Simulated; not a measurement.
# TePb: how the settings move a single-point run

Aim: see which settings change the result for TePb, by how much, and at what cost. The cell is built on a prototype (CsCl type) and needn't be the phase found in nature.

Method: reference: DFT, HSE06, plane waves, PAW.

1 further run of the same task is left out (it didn't finish).

## 1. The structure to begin with

The structure is cubic, space group Pm-3m (No. 221). The conventional cell has a = 3.975 Å, b = 3.975 Å, c = 3.975 Å, α = 90.00°, β = 90.00°, γ = 90.00°. Pb (site symmetry m-3m) has 8 Te at 3.44 Å as nearest neighbours. Around Te (site symmetry m-3m) lie 8 Pb at 3.44 Å.

As a file:

```
CELL_PARAMETERS angstrom
3.97501 0.00000 0.00000
0.00000 3.97501 0.00000
0.00000 0.00000 3.97501
ATOMIC_POSITIONS crystal
Pb 0.00000 0.00000 0.00000
Te 0.50000 0.50000 0.50000
```

## 2. The reference run

Contents of input.yaml:

```yaml
crystal:
  lattice:
    - [3.9750058231, 0.0, 0.0]
    - [0.0, 3.9750058231, 0.0]
    - [0.0, 0.0, 3.9750058231]
  atoms:
    - { symbol: Pb, position: [0.0, 0.0, 0.0] }
    - { symbol: Te, position: [0.5, 0.5, 0.5] }
kpoints:
  mp_grid: { grid: [4, 4, 4] }
hamiltonian:
  xc: hse06
scf:
  occupations: { method: fermi_dirac, width: 0.02 }
  n_extra_bands: 4
output:
  forces: true
  stress: true
  eigenvalues: true
```

Started as:

```
$ dft run input.yaml --threads 4 --pin off --max-ram 3686MiB --backend cpu --events-out ev --progress --plain --runs-dir out
```

Output (excerpt; [...] marks lines left out):

```text
Warning: output.stress: scf.convergence.dr2_threshold = 1e-7 eV (the SCF's general default) is looser than the 2e-10 eV advised for a printed stress (1e-10 eV for each atom of the cell: 2). What an SCF threshold leaves in a stress goes as its square root, and in the free energy as the [...]
Warning: output.stress: scf.exx.energy_threshold = 1e-6 eV is looser than the 2e-8 eV advised for a stress under a hybrid functional (1e-8 eV for each atom of the cell: 2). Every SCF of the exchange loop can meet its threshold on dr2 while the loop round them stops early: no threshold on [...]
Warning: RAYON_NUM_THREADS=4 ignored (pool sized by the plan → 4); use --threads N
scf.n_extra_bands = 4 over 15 filled bands (N_el = 30.0): the run solves 19 bands
[...]
Pseudopotentials: kind: paw
Pseudopotential: Pb, paw, valence charge 14, recommended cutoff 420 eV (normal), Pb.paw
Pseudopotential: Te, paw, valence charge 16, recommended cutoff 420 eV (normal), Te.paw
Functional definition: HSE06
[...]
Crystal: 2 atoms, lattice volume = 62.808 Å³
Basis set: ecut = 420 eV, 1237 PW (Γ), exchange–correlation on 54×54×54 points (8 copies of the dense FFT grid, shifted against one another)
Bands: 19, of which v1, the nominal top of the filled ones, is band 15 counted from 1 (14 counted from 0)
Symmetry: 48 space group operations
Space group: Pm-3m (ITA 221), of the structure as read, at distance tolerance 4.0e-5 Å
k-points: 10 of 64
[...]
SCF iter   1: F=—  HF=-18886.597182 eV  |F-HF|=—  |Δ(HF+E_count)|=         —  Δρ=3.47e-3  dr2=2.25e-2  ethr=1.77e-3  ⟨swp⟩=8.5  Hψ=759  notcnv=0
[...]
Frozen-core exchange: fock
[...]
SCF 2 stopped early in 5 iterations: F = -18894.659043 eV  dr2 = 1.57e-6
hybrid outer 1: dexx = +9.207e-3 eV, tail = 6.83e-5 eV
[...]
Frozen-core exchange: fock
[...]
SCF iter   3: F=-18894.658920 eV  HF=-18894.658920 eV  |F-HF|=1.16e-10  |Δ(HF+E_count)|=   1.51e-8  Δρ=5.48e-6  dr2=1.09e-8  ethr=4.38e-10  ⟨swp⟩=3.3  Hψ=430  notcnv=0
[...]
hybrid outer 2: dexx = +3.365e-7 eV, tail = 3.33e-8 eV, Δε = 2.03e-3 eV (about 8.87e-5 eV left of the loop's levels)
hybrid SCF converged: 2 outer / 8 inner (+9 warm-up), last move |dexx| = 3.37e-7 eV, tail = 3.33e-8 eV
Stability not checked: this state was not tested for a lower state beside it, because the functional holds exact exchange (a hybrid, or Hartree-Fock), whose exchange loop this test does not read (fock_operator; see scf.lower_state_search)
Free energy (F): -18894.658920 eV
Frozen-core exchange: fock
[...]
E sigma→0 (E₀):  -18894.658878 eV
Entropy (-TS):   -0.000084 eV (-0.042 meV/atom)
Fermi energy:    9.880249 eV
[...]
--- Forces (eV/Å), atoms counted from 1 ---
  atom   1  Pb     0.00000000    -0.00000000     0.00000000
  atom   2  Te    -0.00000000    -0.00000000     0.00000000
[...]
--- Stress (GPa, compression-positive) ---
        0.633172       0.000000       0.000000
       -0.000000       0.633172       0.000000
        0.000000       0.000000       0.633172
  P = ⅓ Tr σ = 0.6332 GPa (6.332 kbar)
--- Band table (eV; the first three rows and the last of 10) ---
  k-point 0: bands = ["-28.9014", "-28.9014", "-28.9002", "-28.9002", "-28.9002", "-9.4749", "-9.4749", "-9.3893", "-9.3893", "-9.3893", "-3.8455", "2.5612", "7.8698", "7.8698", "7.8698", "14.1724", "14.1724", "15.8369", "15.8369"]
[...]
```

It took 12 s on 4 threads of Intel Xeon Platinum 8488C (Sapphire Rapids), shared host; peak memory 1.1 GiB.

## 3. Changed: xc pbesol, accuracy low

input.yaml: that of step 2 with these lines changed.

```diff
@@ -11,3 +11,3 @@
 hamiltonian:
-  xc: hse06
+  xc: pbesol
 scf:
@@ -19 +19,2 @@
   eigenvalues: true
+accuracy: low
```

Started as:

```
$ dft run input.yaml --threads 4 --pin off --max-ram 3686MiB --backend cpu --events-out ev --progress --plain --runs-dir out
```

Output (excerpt; [...] marks lines left out):

```text
Warning: RAYON_NUM_THREADS=4 ignored (pool sized by the plan → 4); use --threads N
scf.n_extra_bands = 4 over 15 filled bands (N_el = 30.0): the run solves 19 bands
[...]
[... 3 set-up lines as earlier in the session ...]
Functional definition: PBEsol
[...]
Crystal: 2 atoms, lattice volume = 62.808 Å³
Basis set: ecut = 420 eV, 1237 PW (Γ), exchange–correlation on 54×54×54 points (8 copies of the dense FFT grid, shifted against one another)
Bands: 19, of which v1, the nominal top of the filled ones, is band 15 counted from 1 (14 counted from 0)
[... 2 set-up lines as earlier in the session ...]
k-points: 10 of 64
[...]
SCF iter   1: F=—  HF=-18656.647554 eV  |F-HF|=—  |Δ(HF+E_count)|=         —  Δρ=1.87e-3  dr2=1.57e-3  ethr=1.77e-3  ⟨swp⟩=7.9  Hψ=1052  notcnv=0
[...]
SCF iter   6: F=-18656.645259 eV  HF=-18656.645259 eV  |F-HF|=8.46e-8  |Δ(HF+E_count)|=   3.79e-7  Δρ=1.08e-5  dr2=8.48e-8  ethr=3.33e-10  ⟨swp⟩=4.6  Hψ=972  notcnv=0
[...]
SCF converged after 6 iterations
Free energy (F): -18656.645259 eV
[...]
E sigma→0 (E₀):  -18656.640705 eV
Entropy (-TS):   -0.009108 eV (-4.554 meV/atom)
Fermi energy:    9.853050 eV
[...]
--- Forces (eV/Å), atoms counted from 1 ---
  atom   1  Pb     0.00000000     0.00000000    -0.00000000
  atom   2  Te     0.00000000    -0.00000000     0.00000000
[...]
--- Stress (GPa, compression-positive) ---
       -1.377216       0.000000       0.000000
        0.000000      -1.377216       0.000000
        0.000000       0.000000      -1.377216
  P = ⅓ Tr σ = -1.3772 GPa (-13.772 kbar)
--- Band table (eV; the first three rows and the last of 10) ---
  k-point 0: bands = ["-26.4508", "-26.4508", "-26.4482", "-26.4482", "-26.4482", "-7.3265", "-7.3265", "-7.2362", "-7.2362", "-7.2362", "-2.5287", "3.0403", "8.1703", "8.1703", "8.1703", "13.7195", "13.7195", "15.1299", "15.1299"]
[...]
```

Run time: 0.61 s. Hardware: 4 threads of Intel Xeon Platinum 8488C (Sapphire Rapids), shared host; peak memory 0.39 GiB.

Total energies don't compare across a change of functional; the pressure goes from 0.6 to -1.4 GPa. At this fixed cell a lower pressure means that this functional prefers a smaller volume than the reference. Cost: 6 SCF cycles against 17, 0.61 s against 12 s.

## 4. Changed: ecutwfc 200

input.yaml: that of step 2 with these lines changed.

```diff
@@ -19 +19,3 @@
   eigenvalues: true
+basis:
+  ecutwfc: 200
```

Started as:

```
$ dft run input.yaml --threads 4 --pin off --max-ram 3686MiB --backend cpu --events-out ev --progress --plain --runs-dir out
```

Output (excerpt; [...] marks lines left out):

```text
Warning: basis.ecutwfc = 200 eV is below the records' recommended 420 eV, and the density's cutoff is lower with it unless basis.ecutrho_ratio is high enough to keep the records' density cutoff: compare with a run at a higher cutoff
Warning: output.stress: scf.convergence.dr2_threshold = 1e-7 eV (the SCF's general default) is looser than the 2e-10 eV advised for a printed stress (1e-10 eV for each atom of the cell: 2). What an SCF threshold leaves in a stress goes as its square root, and in the free energy as the [...]
Warning: output.stress: scf.exx.energy_threshold = 1e-6 eV is looser than the 2e-8 eV advised for a stress under a hybrid functional (1e-8 eV for each atom of the cell: 2). Every SCF of the exchange loop can meet its threshold on dr2 while the loop round them stops early: no threshold on [...]
Warning: RAYON_NUM_THREADS=4 ignored (pool sized by the plan → 4); use --threads N
scf.n_extra_bands = 4 over 15 filled bands (N_el = 30.0): the run solves 19 bands
[...]
[... 4 set-up lines as earlier in the session ...]
[...]
Crystal: 2 atoms, lattice volume = 62.808 Å³
[...]
Frozen-core exchange: fock
[...]
SCF iter   3: F=-18881.493965 eV  HF=-18881.493965 eV  |F-HF|=1.92e-9  |Δ(HF+E_count)|=   8.52e-9  Δρ=4.88e-6  dr2=4.93e-9  ethr=1.54e-10  ⟨swp⟩=3.1  Hψ=369  notcnv=0
[...]
hybrid outer 2: dexx = +2.172e-7 eV, tail = 1.67e-8 eV, Δε = 1.62e-3 eV (about 6.19e-5 eV left of the loop's levels)
hybrid SCF converged: 2 outer / 9 inner (+6 warm-up), last move |dexx| = 2.17e-7 eV, tail = 1.67e-8 eV
Stability not checked: this state was not tested for a lower state beside it, because the functional holds exact exchange (a hybrid, or Hartree-Fock), whose exchange loop this test does not read (fock_operator; see scf.lower_state_search)
Free energy (F): -18881.493965 eV
Frozen-core exchange: fock
[...]
E sigma→0 (E₀):  -18881.493913 eV
Entropy (-TS):   -0.000105 eV (-0.052 meV/atom)
Fermi energy:    9.901981 eV
[...]
--- Forces (eV/Å), atoms counted from 1 ---
  atom   1  Pb    -0.00000000    -0.00000000     0.00000000
  atom   2  Te     0.00000000    -0.00000000     0.00000000
[...]
--- Stress (GPa, compression-positive) ---
        2.172433       0.000000       0.000000
        0.000000       2.172433       0.000000
        0.000000       0.000000       2.172433
  P = ⅓ Tr σ = 2.1724 GPa (21.724 kbar)
--- Band table (eV; the first three rows and the last of 10) ---
  k-point 0: bands = ["-30.7173", "-30.7173", "-30.5174", "-30.5174", "-30.5174", "-10.5419", "-10.5419", "-10.2949", "-10.2949", "-10.2949", "-3.9940", "2.1588", "7.8808", "7.8808", "7.8808", "14.2213", "14.2213", "15.9823", "15.9823"]
[...]
```

It took 6.1 s on 4 threads of Intel Xeon Platinum 8488C (Sapphire Rapids), shared host; peak memory 0.59 GiB.

Changing the cutoff moves the energy by +6.58 eV/atom, and the pressure goes from 0.6 to 2.2 GPa. The lower cutoff gives the higher energy: the smaller basis describes the state less well. The log warns that the cutoff is under what these potentials recommend, so the shift is basis error. Cost: 15 SCF cycles against 17, 6.1 s against 12 s.

## 5. Comparison

```
                       run     ending   energy change  pressure (GPa)  gap (eV)  force (eV/Å)  cycles    time
                 reference  converged               0             0.6      0.00          0.00      17    12 s
1: xc pbesol, accuracy low  converged  not comparable            -1.4      0.00          0.00       6  0.61 s
            2: ecutwfc 200  converged   +6.58 eV/atom             2.2      0.00          0.00      15   6.1 s
```

Residual by cycle in the longest SCF loop of each run; runs are numbered as in the table. The quantity is the density residual dr2, in eV.

```
cycle  reference    run 1    run 2
    1     0.0225  0.00157     1.23
    2    0.00201   5.9e-4   0.0913
    3     2.3e-4   4.9e-5  0.00434
    4     1.1e-4   1.2e-5   1.3e-4
    5     4.5e-5   9.9e-7   1.0e-5
    6     7.1e-6   8.5e-8   7.5e-8
    7     2.3e-8        -        -
    8     1.3e-9        -        -
    9    3.2e-10        -        -
```

«ecutwfc 200» moves the energy by +6.58 eV/atom. Run 2 ran under the cutoff that the potentials recommend, as the log warns, so basis error is mixed into its values, and swamps them where the cutoff is far short. Of the variants the dearest is «ecutwfc 200» (6.1 s), the cheapest «xc pbesol, accuracy low» (0.61 s), on a shared host.
